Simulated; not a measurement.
**GaHClO (SMILES [O][GaH][Cl]) at U-wB97X/def2-SVPD**

Aim: the vertical electron affinity of GaHClO at U-wB97X/def2-SVPD, from 2 runs. 

The calculation is run with an electronic-structure code.

70 further runs of the same task are left out: 1 that didn't finish, 69 set aside as unsound or not needed. Runs told in other sessions of the task aren't counted.

### Step 1. The system as given

GaHClO: 4 atoms, total charge 0, spin state doublet. SMILES: `[O][GaH][Cl]`. The coordinates come from a PBE0-D4/def2-TZVP relaxation.

Bond lengths: O1–Ga2 1.796 Å, Ga2–Cl3 2.128 Å, Ga2–H4 1.543 Å. Angles: O1–Ga2–Cl3 112.7°, O1–Ga2–H4 122.7°, Cl3–Ga2–H4 124.6°.

### Step 2. A single-point energy at U-wB97X/def2-SVPD

job.yaml

```yaml
basis:
  gaussian: {orbitals: def2-SVPD}
crystal:
  periodic: [false, false, false]
  atoms:
    - {symbol: O, position_ang: [-1.739800, -0.117700, -0.212200]}
    - {symbol: Ga, position_ang: [0.030900, 0.144300, -0.061200]}
    - {symbol: Cl, position_ang: [1.050700, -1.557300, 0.708800]}
    - {symbol: H, position_ang: [0.713700, 1.470500, -0.455700]}
magnetization: {spin_polarized: true, initial_magnetization: 1}
hamiltonian: {xc: {name: wB97X}}
accuracy: high
output: {orbitals: {seedname: orbitals}}
```

On the command line:

```
$ dft run job.yaml --threads 1 --pin off --max-ram 3480MiB --events-out events.jsonl --progress --plain --runs-dir runs
```

What it wrote:

```text
Warning: RAYON_NUM_THREADS=1 ignored (pool sized by the plan → 1); use --threads N
Functional definition: wB97X
  name "wB97X"
  parameter omega = 0.3/bohr
  parameter cx = 0.157706
  parameter cx1 = 0.726479
  parameter cx2 = 1.04760
  parameter cx3 = -5.70635
  parameter cx4 = 13.2794
  parameter css1 = -4.33879
  parameter css2 = 18.2308
  parameter css3 = -31.7430
  parameter css4 = 17.2901
  parameter cos1 = 2.37031
  parameter cos2 = -11.3995
  parameter cos3 = 6.58405
  parameter cos4 = -3.78132
  exchange = spin_sum(e_x_unif_sr(omega)*poly(b97_u_x, 1 - cx, cx1, cx2, cx3, cx4)) + cx*exact_x_sr(omega)
      + exact_x_lr(omega)
  correlation = spin_sum(e_c_pw_same_spin*poly(b97_u_same, 1, css1, css2, css3, css4))
      + integral(e_c_pw_opposite_spin*poly(b97_u_opposite, 1, cos1, cos2, cos3, cos4))
1788 factors; integrals over basis functions are off by at most 4.1e-9 eV
452 factors; integrals over basis functions are off by at most 1.4e-9 eV
mean field evaluation 1: about -66939.3095 eV, gradient 4.9e1 eV
mean field evaluation 2: about -66847.3540 eV, gradient 1.3e2 eV
mean field evaluation 4: about -66951.2797 eV, gradient 1.0e1 eV
mean field evaluation 8: about -66952.3592 eV, gradient 7.3e-1 eV
mean field evaluation 16: about -66952.4627 eV, gradient 4.9e-2 eV
mean field evaluation 32: about -66952.4627 eV, gradient 5.6e-5 eV
mean field -66952.46274985 eV, -2460.4576240479 hartree, gradient 6.6e-8 eV, S^2 0.754949; 4 other end points of the search recorded, 0 dependent functions left out
reference -66952.46274682 eV, -2460.4576239363 hartree; 29, 28 occupied and 67, 68 virtual orbitals, 1788 factors
Total energy: -66952.46274682 eV, -2460.4576239363 hartree
```

Wall time 2.1 min (1 thread of Arm Neoverse V2, shared host); peak memory 0.89 GiB.

### Step 3. The singlet anion, same level

molecule.yaml

```yaml
crystal:
  periodic: [false, false, false]
  atoms:
    - {symbol: O, position_ang: [-1.739800, -0.117700, -0.212200]}
    - {symbol: Ga, position_ang: [0.030900, 0.144300, -0.061200]}
    - {symbol: Cl, position_ang: [1.050700, -1.557300, 0.708800]}
    - {symbol: H, position_ang: [0.713700, 1.470500, -0.455700]}
basis:
  gaussian:
    orbitals: def2-SVPD
total_charge: -1
magnetization:
  spin_polarized: false
  initial_magnetization: 0
hamiltonian:
  xc: {name: wB97X}
accuracy: high
output:
  orbitals: {seedname: orbitals}
```

On the command line:

```
$ dft run molecule.yaml --threads 1 --pin off --max-ram 3480MiB --events-out events.jsonl --progress --plain --runs-dir runs
```

What it wrote, shortened:

```text
Warning: RAYON_NUM_THREADS=1 ignored (pool sized by the plan → 1); use --threads N
Functional definition: wB97X
  name "wB97X"
[...]
      + exact_x_lr(omega)
[...]
      + integral(e_c_pw_opposite_spin*poly(b97_u_opposite, 1, cos1, cos2, cos3, cos4))
1790 factors; integrals over basis functions are off by at most 3.9e-9 eV
452 factors; integrals over basis functions are off by at most 1.4e-9 eV
[...]
mean field -66955.13094836 eV, -2460.5556785343 hartree, gradient 8.4e-8 eV, S^2 0.000000; 0 other end points of the search recorded, 0 dependent functions left out
reference -66955.13094556 eV, -2460.5556784315 hartree; 29, 29 occupied and 67, 67 virtual orbitals, 1790 factors
Total energy: -66955.13094556 eV, -2460.5556784315 hartree
```

Wall time 29 s (1 thread of Arm Neoverse V2, shared host); peak memory 0.52 GiB.

### Step 4. What came out

Level: U-wB97X/def2-SVPD.

| quantity | value |
| --- | --- |
| doublet GaHClO: total energy | -2460.45762 Eh |
| doublet GaHClO: HOMO energy (highest over α and β) | -11.64 eV |
| doublet GaHClO: LUMO energy (lowest over α and β) | -2.20 eV |
| doublet GaHClO: ⟨S²⟩ | 0.755 |
| singlet anion: total energy | -2460.55568 Eh |
| singlet anion: HOMO energy | -3.34 eV |
| singlet anion: LUMO energy | 5.16 eV |
| singlet anion: HOMO–LUMO gap (to an unbound level, set by the basis) | 8.50 eV |
| vertical electron affinity (to the singlet anion) | 2.668 eV |

At fixed nuclei the extra electron is bound by 2.67 eV (62 kcal/mol).
